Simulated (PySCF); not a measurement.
# PmH₆O₆ (-3): ligand-field states

Wanted: ligand-field states for PmH₆O₆ (-3).

Programs: PySCF 2.14.0, with routines of our own; each step states its level. All values are computed. Atoms count from 0.

## Step 1: The system as given

13 atoms, charge -3, states of the metal's open shell are computed; geometry from: model geometry, bond lengths from ionic radii.

## Step 2: Ligand-field states: state-averaged CASSCF in water

Job settings and geometry (Å):

```
{"job": {"kind": "lf", "basis": {"metal": "x2c-TZVPall", "ligand": "x2c-SVPall"}, "nevpt": false, "solvent": "water"}, "charge": -3, "metal": "Pm", "open_shell": "f4"}
Pm     0.000000     0.000000     0.000000
O      0.000000     0.000000     2.340000
H      0.800000     0.000000     2.880000
O      0.000000     0.000000    -2.340000
H     -0.800000     0.000000    -2.880000
O      2.340000     0.000000     0.000000
H      2.880000     0.800000     0.000000
O     -2.340000     0.000000     0.000000
H     -2.880000    -0.800000     0.000000
O      0.000000     2.340000     0.000000
H      0.000000     2.880000     0.800000
O     -0.000000    -2.340000     0.000000
H     -0.000000    -2.880000    -0.800000
```

Method: state-averaged CASSCF of the metal f shell, state-interaction spin-orbit coupling.

Launch:

```bash
$ OMP_NUM_THREADS=1 python lf_run.py task.json out
```

One launch serves the whole session: the jobs run in the order shown.

The program printed:

```text
basis functions 218, electrons 118, active (4e, 7o)
stage 1: DIIS on the effective Fock matrix, level shift 0.30
cycle   1  E = -10458.4543962684  dE = -1.046e+04  max|g| = 4.114e+00
cycle   2  E = -10465.4254543661  dE = -6.971e+00  max|g| = 3.023e+00
cycle   3  E = -10467.6565938972  dE = -2.231e+00  max|g| = 2.436e+00
cycle   4  E = -10469.5274570474  dE = -1.871e+00  max|g| = 1.781e-01
cycle   5  E = -10469.5980029293  dE = -7.055e-02  max|g| = 1.332e-01
cycle   6  E = -10469.5929803737  dE =  5.023e-03  max|g| = 1.787e-01
cycle   7  E = -10469.5655480270  dE =  2.743e-02  max|g| = 2.563e-01
cycle   8  E = -10469.5349864027  dE =  3.056e-02  max|g| = 3.715e-01
cycle   9  E = -10469.4893294723  dE =  4.566e-02  max|g| = 4.573e-01
cycle  10  E = -10469.4752096298  dE =  1.412e-02  max|g| = 4.404e-01
cycle  11  E = -10469.4711978000  dE =  4.012e-03  max|g| = 3.873e-01
cycle  12  E = -10469.4936492519  dE = -2.245e-02  max|g| = 3.433e-01
cycle  13  E = -10469.5519338061  dE = -5.828e-02  max|g| = 2.774e-01
cycle  14  E = -10469.5973716802  dE = -4.544e-02  max|g| = 1.634e-01
cycle  15  E = -10469.6103781439  dE = -1.301e-02  max|g| = 1.039e-01
stage 2: quasi-Newton rotations from the point of smallest gradient
cycle  17  E = -10469.6296580209  dE = -1.928e-02  max|g| = 2.241e-02
cycle  18  E = -10469.6307670687  dE = -1.109e-03  max|g| = 2.434e-02
cycle  19  E = -10469.6311216141  dE = -3.545e-04  max|g| = 2.669e-03
cycle  20  E = -10469.6311291168  dE = -7.503e-06  max|g| = 4.631e-04
cycle  21  E = -10469.6311299848  dE = -8.679e-07  max|g| = 2.514e-04
cycle  22  E = -10469.6311300392  dE = -5.437e-08  max|g| = 8.671e-05
cycle  23  E = -10469.6311300503  dE = -1.111e-08  max|g| = 1.164e-05
cycle  24  E = -10469.6311300514  dE = -1.091e-09  max|g| = 4.274e-06
converged average energy = -10469.6311300514

 mult deg   label        CASSCF/cm-1   NEVPT2/cm-1
   5   1   5Ag                 0.0
   5   1   5Ag                92.2
   5   2   5Eg               113.7
   5   1   5Ag               130.8
   5   2   5Eg               190.9
   5   2   5Eg               606.4
   5   2   5Eg               738.5
   5   1   5Ag               752.1
   5   1   5Ag               916.3
   5   1   5Ag             14738.9
   5   1   5Ag             14934.4
   5   2   5Eg             15013.7
   5   1   5Ag             15091.1
   5   1   5Ag             15440.7
   5   2   5Eg             15532.7
   3   2   3Eg             17846.6
   3   1   3Ag             17853.0
   3   2   3Eg             17884.5
   3   1   3Ag             17887.6
   3   1   3Ag             17950.8
   3   2   3Eg             18003.5
   3   1   3Ag             18018.4
   3   2   3Eg             18029.9
   3   2   3Eg             18049.3
   3   1   3Ag             18057.0
   3   1   3Ag             22422.2
   3   2   3Eg             22436.7
   3   2   3Eg             22497.2
   5   1   5Ag             22926.3
   3   1   3Ag             23077.1
   3   2   3Eg             23100.8
   3   1   3Ag             23212.9
   3   2   3Eg             23281.3
   5   2   5Eg             23329.1
   5   1   5Ag             23332.0
   5   2   5Eg             23688.4
   5   2   5Eg             24084.5
   5   1   5Ag             24187.9
   3   2   3Eg             24224.3
   3   1   3Ag             24240.4
   3   1   3Ag             24267.7
   3   2   3Eg             24339.0
   3   1   3Ag             24353.4
   3   2   3Eg             24399.3
   3   2   3Eg             25018.2
   3   1   3Ag             25079.3
   3   2   3Eg             25094.4
   3   1   3Ag             25106.5
   3   2   3Eg             25253.1
   3   1   3Ag             25266.8
   3   1   3Ag             25405.4
   3   2   3Eg             25429.3
   3   2   3Eg             25582.0
   3   2   3Eg             25689.8
   3   1   3Ag             25733.4
   3   2   3Eg             26991.9
   3   1   3Ag             27046.1
   3   2   3Eg             27208.5
   3   2   3Eg             27918.5
   3   1   3Ag             27956.4

spin-orbit levels / cm-1
      0.00  x2  5Eg 0.24 5Eg 0.21 5Ag 0.21
     42.48  x1  5Eg 0.41 5Eg 0.26 5Ag 0.21
    310.22  x2  5Eg 0.20 5Eg 0.15 5Eg 0.14
    361.89  x1  5Eg 0.36 5Eg 0.22 5Eg 0.18
    377.25  x2  5Eg 0.15 5Eg 0.15 5Ag 0.14
    406.13  x1  5Eg 0.26 5Eg 0.26 5Eg 0.24
   1668.68  x1  5Eg 0.37 5Eg 0.30 5Eg 0.14
   1714.97  x2  5Eg 0.19 5Ag 0.16 5Eg 0.12
   1770.13  x2  5Eg 0.19 5Eg 0.16 5Eg 0.15
   1787.59  x1  5Eg 0.26 5Eg 0.17 5Eg 0.16
   1795.95  x2  5Eg 0.17 5Ag 0.13 5Eg 0.13
   1869.81  x1  5Eg 0.32 5Eg 0.30 5Eg 0.11
   1879.12  x2  5Eg 0.20 5Eg 0.14 5Ag 0.12
   3342.34  x1  5Eg 0.47 5Eg 0.18 5Ag 0.15
   3375.01  x2  5Eg 0.41 5Ag 0.13 5Ag 0.11
   3436.38  x2  5Eg 0.22 5Ag 0.22 5Eg 0.19
   3443.57  x1  5Ag 0.20 5Eg 0.20 5Eg 0.19
   3458.89  x1  5Ag 0.36 5Eg 0.16 5Eg 0.14
   3474.04  x1  5Eg 0.32 5Eg 0.28 5Ag 0.13
   3529.17  x2  5Eg 0.32 5Eg 0.15 5Ag 0.13
   3530.95  x1  5Eg 0.34 5Eg 0.30 5Eg 0.14
   3538.38  x2  5Eg 0.21 5Eg 0.15 5Ag 0.12
   5118.36  x1  5Eg 0.39 5Eg 0.35 5Eg 0.15
   5129.90  x2  5Eg 0.29 5Eg 0.19 5Ag 0.11
   5187.11  x2  5Ag 0.19 5Ag 0.14 5Ag 0.14
   5222.95  x2  5Eg 0.17 5Ag 0.15 5Ag 0.13
   5230.60  x1  5Eg 0.40 5Eg 0.25 5Ag 0.19
   5240.55  x1  5Eg 0.45 5Eg 0.27 5Ag 0.12
   5359.50  x2  5Eg 0.18 5Ag 0.18 5Eg 0.12
   5372.24  x1  5Eg 0.27 5Eg 0.19 5Ag 0.19
```

It took 45 s on 1 thread of Arm Neoverse V1, shared host; peak memory 0.67 GiB.

Warnings kept with the result: spin Hamiltonian not valid, low-lying orbital states.

Key values:

```
             quantity      value
spin-orbit constant ζ  1055 cm⁻¹
```

Powder susceptibility:

```
T (K)  χT (cm³ K/mol)  μ(eff)
    2           0.244    1.40
    5           0.277    1.49
   10           0.330    1.62
   20           0.420    1.83
   30           0.480    1.96
   50           0.550    2.10
   75           0.603    2.20
  100           0.646    2.27
  150           0.721    2.40
  200           0.785    2.50
  250           0.838    2.59
  300           0.882    2.66
```

## Step 3: Ligand-field states: state-averaged CASSCF (axial bond length × 0.9) in water

Job settings and geometry (Å):

```
{"job": {"kind": "lf", "basis": {"metal": "x2c-TZVPall", "ligand": "x2c-SVPall"}, "nevpt": false, "solvent": "water", "reuse": true}, "charge": -3, "metal": "Pm", "open_shell": "f4"}
Pm     0.000000     0.000000     0.000000
O      0.000000     0.000000     2.106000
H      0.800000     0.000000     2.646000
O      0.000000     0.000000    -2.106000
H     -0.800000     0.000000    -2.646000
O      2.340000     0.000000     0.000000
H      2.880000     0.800000     0.000000
O     -2.340000     0.000000     0.000000
H     -2.880000    -0.800000     0.000000
O      0.000000     2.340000     0.000000
H      0.000000     2.880000     0.800000
O     -0.000000    -2.340000     0.000000
H     -0.000000    -2.880000    -0.800000
```

Level: state-averaged CASSCF of the metal f shell, state-interaction spin-orbit coupling.

The program printed:

```text
basis functions 218, electrons 118, active (4e, 7o)
start from the orbitals of the previous structure
stage 1: DIIS on the effective Fock matrix, level shift 0.30
cycle   1  E = -10467.1088644154  dE = -1.047e+04  max|g| = 2.626e+01
cycle   2  E = -10469.4436767576  dE = -2.335e+00  max|g| = 3.921e-01
cycle   3  E = -10469.5361261712  dE = -9.245e-02  max|g| = 1.856e-01
cycle   4  E = -10469.5477115027  dE = -1.159e-02  max|g| = 1.808e-01
cycle   5  E = -10469.5696574505  dE = -2.195e-02  max|g| = 1.830e-01
cycle   6  E = -10469.5904538772  dE = -2.080e-02  max|g| = 4.966e-02
cycle   7  E = -10469.5920596422  dE = -1.606e-03  max|g| = 2.567e-02
cycle   8  E = -10469.5925326072  dE = -4.730e-04  max|g| = 1.809e-02
cycle   9  E = -10469.5928096690  dE = -2.771e-04  max|g| = 1.611e-02
cycle  10  E = -10469.5929664921  dE = -1.568e-04  max|g| = 1.010e-02
cycle  11  E = -10469.5930784470  dE = -1.120e-04  max|g| = 6.321e-03
cycle  12  E = -10469.5930932417  dE = -1.479e-05  max|g| = 6.827e-03
cycle  13  E = -10469.5931028794  dE = -9.638e-06  max|g| = 6.276e-03
cycle  14  E = -10469.5931142131  dE = -1.133e-05  max|g| = 5.781e-03
cycle  15  E = -10469.5931245468  dE = -1.033e-05  max|g| = 5.221e-03
cycle  16  E = -10469.5931227613  dE =  1.786e-06  max|g| = 4.970e-03
cycle  17  E = -10469.5931194900  dE =  3.271e-06  max|g| = 4.926e-03
cycle  18  E = -10469.5931182091  dE =  1.281e-06  max|g| = 5.980e-03
cycle  19  E = -10469.5931180239  dE =  1.852e-07  max|g| = 5.756e-03
cycle  20  E = -10469.5931140561  dE =  3.968e-06  max|g| = 6.353e-03
cycle  21  E = -10469.5931073659  dE =  6.690e-06  max|g| = 6.850e-03
cycle  22  E = -10469.5930980721  dE =  9.294e-06  max|g| = 8.885e-03
cycle  23  E = -10469.5930853217  dE =  1.275e-05  max|g| = 1.052e-02
cycle  24  E = -10469.5930690085  dE =  1.631e-05  max|g| = 1.285e-02
cycle  25  E = -10469.5930415973  dE =  2.741e-05  max|g| = 9.702e-03
cycle  26  E = -10469.5930009849  dE =  4.061e-05  max|g| = 9.796e-03
stage 2: quasi-Newton rotations from the point of smallest gradient
cycle  28  E = -10469.5931644320  dE = -4.494e-05  max|g| = 1.047e-03
cycle  29  E = -10469.5931667988  dE = -2.367e-06  max|g| = 9.061e-04
cycle  30  E = -10469.5931672771  dE = -4.784e-07  max|g| = 1.542e-04
cycle  31  E = -10469.5931672930  dE = -1.590e-08  max|g| = 2.599e-05
cycle  32  E = -10469.5931672943  dE = -1.213e-09  max|g| = 7.327e-06
converged average energy = -10469.5931672943

 mult deg   label        CASSCF/cm-1   NEVPT2/cm-1
   5   1   5Ag                 0.0
   5   1   5Ag                34.0
   5   1   5Ag               245.7
   5   1   5Ag               323.8
   5   1   5Ag               391.9
   5   1   5Ag               486.9
   5   1   5Ag               540.0
   5   1   5Ag               695.3
   5   1   5Ag               985.7
   5   1   5Ag              1065.7
   5   1   5Ag              1117.5
   5   1   5Ag              1462.8
   5   1   5Ag              1501.2
   5   1   5Ag             14842.5
   5   1   5Ag             15033.8
   5   1   5Ag             15150.5
   5   1   5Ag             15168.8
   5   1   5Ag             15249.5
   5   1   5Ag             15610.7
   5   1   5Ag             15724.7
   5   1   5Ag             16164.5
   3   1   3Ag             17924.7
   3   1   3Ag             17925.3
   3   1   3Ag             18002.3
   3   1   3Ag             18032.3
   3   1   3Ag             18038.8
   3   1   3Ag             18058.8
   3   1   3Ag             18075.9
   3   1   3Ag             18148.1
   3   1   3Ag             18156.2
   3   1   3Ag             18187.7
   3   1   3Ag             18237.2
   3   1   3Ag             18263.9
   3   1   3Ag             18272.1
   3   1   3Ag             18287.2
   3   1   3Ag             18300.7
   3   1   3Ag             22416.0
   3   1   3Ag             22464.8
   3   1   3Ag             22470.6
   3   1   3Ag             22478.5
   3   1   3Ag             22591.5
   5   1   5Ag             22921.8
   3   1   3Ag             23143.4
   3   1   3Ag             23171.8
   3   1   3Ag             23205.1
   3   1   3Ag             23298.1
   5   1   5Ag             23365.7
   5   1   5Ag             23430.1
   5   1   5Ag             23499.9
   5   1   5Ag             23653.3
   3   1   3Ag             23742.1
   3   1   3Ag             23761.1
   3   1   3Ag             24047.5
   3   1   3Ag             24069.7
   3   1   3Ag             24154.3
   3   1   3Ag             24178.8
   5   1   5Ag             24228.6
   3   1   3Ag             24235.4
   3   1   3Ag             24309.3
   3   1   3Ag             24326.1

spin-orbit levels / cm-1
      0.00  x1  5Ag 0.27 5Ag 0.26 5Ag 0.16
     21.16  x1  5Ag 0.27 5Ag 0.25 5Ag 0.13
    231.23  x1  5Ag 0.21 5Ag 0.19 5Ag 0.18
    397.58  x1  5Ag 0.19 5Ag 0.15 5Ag 0.14
    451.62  x1  5Ag 0.18 5Ag 0.12 5Ag 0.11
    497.33  x1  5Ag 0.15 5Ag 0.15 5Ag 0.12
    566.11  x1  5Ag 0.20 5Ag 0.16 5Ag 0.13
    590.49  x1  5Ag 0.20 5Ag 0.17 5Ag 0.13
    613.96  x1  5Ag 0.19 5Ag 0.15 5Ag 0.12
   1784.15  x1  5Ag 0.14 5Ag 0.13 5Ag 0.13
   1832.23  x1  5Ag 0.17 5Ag 0.13 5Ag 0.10
   1849.98  x1  5Ag 0.14 5Ag 0.12 5Ag 0.11
   1861.99  x1  5Ag 0.21 5Ag 0.18 5Ag 0.12
   1936.84  x1  5Ag 0.23 5Ag 0.12 5Ag 0.11
   1950.71  x1  5Ag 0.17 5Ag 0.14 5Ag 0.14
   2013.26  x1  5Ag 0.21 5Ag 0.11 5Ag 0.10
   2038.82  x1  5Ag 0.22 5Ag 0.10 5Ag 0.09
   2051.75  x1  5Ag 0.22 5Ag 0.13 5Ag 0.11
   2128.64  x1  5Ag 0.24 5Ag 0.18 5Ag 0.13
   2133.09  x1  5Ag 0.24 5Ag 0.23 5Ag 0.11
   3455.97  x1  5Ag 0.20 5Ag 0.14 5Ag 0.14
   3481.82  x1  5Ag 0.14 5Ag 0.13 5Ag 0.12
   3504.63  x1  5Ag 0.15 5Ag 0.13 5Ag 0.11
   3533.79  x1  5Ag 0.19 5Ag 0.16 5Ag 0.12
   3576.03  x1  5Ag 0.16 5Ag 0.14 5Ag 0.10
   3617.67  x1  5Ag 0.19 5Ag 0.13 5Ag 0.11
   3639.73  x1  5Ag 0.29 5Ag 0.18 5Ag 0.09
   3660.99  x1  5Ag 0.28 5Ag 0.21 5Ag 0.11
   3673.90  x1  5Ag 0.28 5Ag 0.22 5Ag 0.12
   3679.49  x1  5Ag 0.23 5Ag 0.21 5Ag 0.20
```

It took 41 s on 1 thread of Arm Neoverse V1, shared host; peak memory 0.72 GiB.

Warnings kept with the result: spin Hamiltonian not valid, low-lying orbital states.

In short:

```
             quantity      value
spin-orbit constant ζ  1051 cm⁻¹
```

Powder susceptibility:

```
T (K)  χT (cm³ K/mol)  μ(eff)
    2           0.038    0.55
   20           0.262    1.45
  100           0.476    1.95
  300           0.780    2.50
```

## Step 4: Ligand-field states: state-averaged CASSCF (axial bond length × 0.95) in water

Settings changed since step 3:

```diff
@@ -2,6 +2,6 @@
 Pm     0.000000     0.000000     0.000000
-O      0.000000     0.000000     2.106000
-H      0.800000     0.000000     2.646000
-O      0.000000     0.000000    -2.106000
-H     -0.800000     0.000000    -2.646000
+O      0.000000     0.000000     2.223000
+H      0.800000     0.000000     2.763000
+O      0.000000     0.000000    -2.223000
+H     -0.800000     0.000000    -2.763000
 O      2.340000     0.000000     0.000000
```

Method: state-averaged CASSCF of the metal f shell, state-interaction spin-orbit coupling.

The program printed:

```text
basis functions 218, electrons 118, active (4e, 7o)
start from the orbitals of the previous structure
stage 1: DIIS on the effective Fock matrix, level shift 0.30
cycle   1  E = -10468.7503954985  dE = -1.047e+04  max|g| = 1.762e+01
cycle   2  E = -10469.5788598993  dE = -8.285e-01  max|g| = 2.368e-01
cycle   3  E = -10469.6140169748  dE = -3.516e-02  max|g| = 5.229e-02
cycle   4  E = -10469.6084072615  dE =  5.610e-03  max|g| = 1.157e-01
cycle   5  E = -10469.6152094400  dE = -6.802e-03  max|g| = 9.183e-02
cycle   6  E = -10469.6192828024  dE = -4.073e-03  max|g| = 2.683e-02
cycle   7  E = -10469.6203985417  dE = -1.116e-03  max|g| = 7.225e-03
cycle   8  E = -10469.6203426626  dE =  5.588e-05  max|g| = 8.590e-03
cycle   9  E = -10469.6203011931  dE =  4.147e-05  max|g| = 1.149e-02
cycle  10  E = -10469.6202852267  dE =  1.597e-05  max|g| = 1.300e-02
cycle  11  E = -10469.6202459255  dE =  3.930e-05  max|g| = 1.760e-02
cycle  12  E = -10469.6201787563  dE =  6.717e-05  max|g| = 2.169e-02
cycle  13  E = -10469.6200890219  dE =  8.973e-05  max|g| = 2.599e-02
cycle  14  E = -10469.6198895253  dE =  1.995e-04  max|g| = 3.430e-02
cycle  15  E = -10469.6195814895  dE =  3.080e-04  max|g| = 4.393e-02
cycle  16  E = -10469.6191291114  dE =  4.524e-04  max|g| = 5.520e-02
cycle  17  E = -10469.6184796130  dE =  6.495e-04  max|g| = 7.052e-02
stage 2: quasi-Newton rotations from the point of smallest gradient
cycle  19  E = -10469.6204808454  dE = -8.230e-05  max|g| = 2.058e-03
cycle  20  E = -10469.6204879692  dE = -7.124e-06  max|g| = 1.679e-03
cycle  21  E = -10469.6204895986  dE = -1.629e-06  max|g| = 1.260e-04
cycle  22  E = -10469.6204896701  dE = -7.146e-08  max|g| = 5.194e-05
cycle  23  E = -10469.6204896804  dE = -1.035e-08  max|g| = 1.296e-05
cycle  24  E = -10469.6204896812  dE = -7.785e-10  max|g| = 7.459e-06
converged average energy = -10469.6204896812

 mult deg   label        CASSCF/cm-1   NEVPT2/cm-1
   5   1   5Ag                 0.0
   5   1   5Ag                62.0
   5   1   5Ag               138.5
   5   1   5Ag               175.8
   5   1   5Ag               215.2
   5   1   5Ag               255.1
   5   1   5Ag               290.7
   5   1   5Ag               603.1
   5   1   5Ag               776.2
   5   1   5Ag               820.0
   5   1   5Ag               825.9
   5   1   5Ag              1004.4
   5   1   5Ag              1092.9
   5   1   5Ag             14752.3
   5   1   5Ag             14953.4
   5   1   5Ag             15039.1
   5   1   5Ag             15051.1
   5   1   5Ag             15128.6
   5   1   5Ag             15492.7
   5   1   5Ag             15565.5
   5   1   5Ag             15750.0
   3   1   3Ag             17853.0
   3   1   3Ag             17854.2
   3   1   3Ag             17889.1
   3   1   3Ag             17918.5
   3   1   3Ag             17921.0
   3   1   3Ag             17938.4
   3   1   3Ag             17981.0
   3   1   3Ag             18039.8
   3   1   3Ag             18045.2
   3   1   3Ag             18057.7
   3   1   3Ag             18081.3
   3   1   3Ag             18092.7
   3   1   3Ag             18104.7
   3   1   3Ag             18116.4
   3   1   3Ag             18116.6
   3   1   3Ag             22404.7
   3   1   3Ag             22418.8
   3   1   3Ag             22423.2
   3   1   3Ag             22467.5
   3   1   3Ag             22502.7
   5   1   5Ag             22896.8
   3   1   3Ag             23077.7
   3   1   3Ag             23113.3
   3   1   3Ag             23130.2
   3   1   3Ag             23231.7
   5   1   5Ag             23314.5
   5   1   5Ag             23344.0
   5   1   5Ag             23370.9
   3   1   3Ag             23431.3
   3   1   3Ag             23447.3
   5   1   5Ag             23637.3
   5   1   5Ag             23867.5
   3   1   3Ag             24162.4
   3   1   3Ag             24170.5
   5   1   5Ag             24172.3
   3   1   3Ag             24186.7
   5   1   5Ag             24205.5
   3   1   3Ag             24208.2
   3   1   3Ag             24262.5

spin-orbit levels / cm-1
      0.00  x1  5Ag 0.22 5Ag 0.22 5Ag 0.19
     18.42  x1  5Ag 0.22 5Ag 0.20 5Ag 0.14
     94.86  x1  5Ag 0.22 5Ag 0.21 5Ag 0.19
    334.93  x1  5Ag 0.16 5Ag 0.14 5Ag 0.11
    369.37  x1  5Ag 0.13 5Ag 0.12 5Ag 0.11
    392.81  x1  5Ag 0.15 5Ag 0.14 5Ag 0.14
    440.87  x1  5Ag 0.19 5Ag 0.15 5Ag 0.12
    466.96  x1  5Ag 0.19 5Ag 0.18 5Ag 0.13
    488.65  x1  5Ag 0.16 5Ag 0.16 5Ag 0.11
   1705.34  x1  5Ag 0.14 5Ag 0.12 5Ag 0.12
   1750.70  x1  5Ag 0.11 5Ag 0.11 5Ag 0.11
   1768.63  x1  5Ag 0.13 5Ag 0.11 5Ag 0.10
   1793.09  x1  5Ag 0.14 5Ag 0.13 5Ag 0.12
   1833.57  x1  5Ag 0.15 5Ag 0.11 5Ag 0.10
   1842.15  x1  5Ag 0.12 5Ag 0.12 5Ag 0.12
   1867.41  x1  5Ag 0.15 5Ag 0.15 5Ag 0.14
   1899.14  x1  5Ag 0.20 5Ag 0.19 5Ag 0.16
   1934.76  x1  5Ag 0.16 5Ag 0.13 5Ag 0.12
   1939.98  x1  5Ag 0.23 5Ag 0.21 5Ag 0.11
   1946.13  x1  5Ag 0.23 5Ag 0.14 5Ag 0.12
   3381.35  x1  5Ag 0.24 5Ag 0.14 5Ag 0.11
   3405.75  x1  5Ag 0.19 5Ag 0.14 5Ag 0.11
   3422.05  x1  5Ag 0.15 5Ag 0.15 5Ag 0.14
   3461.39  x1  5Ag 0.13 5Ag 0.13 5Ag 0.11
   3480.17  x1  5Ag 0.15 5Ag 0.10 5Ag 0.10
   3510.19  x1  5Ag 0.22 5Ag 0.14 5Ag 0.12
   3519.09  x1  5Ag 0.21 5Ag 0.15 5Ag 0.14
   3541.59  x1  5Ag 0.24 5Ag 0.14 5Ag 0.10
   3575.38  x1  5Ag 0.19 5Ag 0.13 5Ag 0.12
   3596.69  x1  5Ag 0.26 5Ag 0.17 5Ag 0.17
```

Wall time 36 s (1 thread of Arm Neoverse V1, shared host); peak memory 0.7 GiB.

Warnings kept with the result: spin Hamiltonian not valid, low-lying orbital states.

Key values:

```
             quantity      value
spin-orbit constant ζ  1054 cm⁻¹
```

Powder susceptibility:

```
T (K)  χT (cm³ K/mol)  μ(eff)
    2           0.047    0.61
   20           0.320    1.60
  100           0.595    2.18
  300           0.853    2.61
```

[end of part 1 of 2]
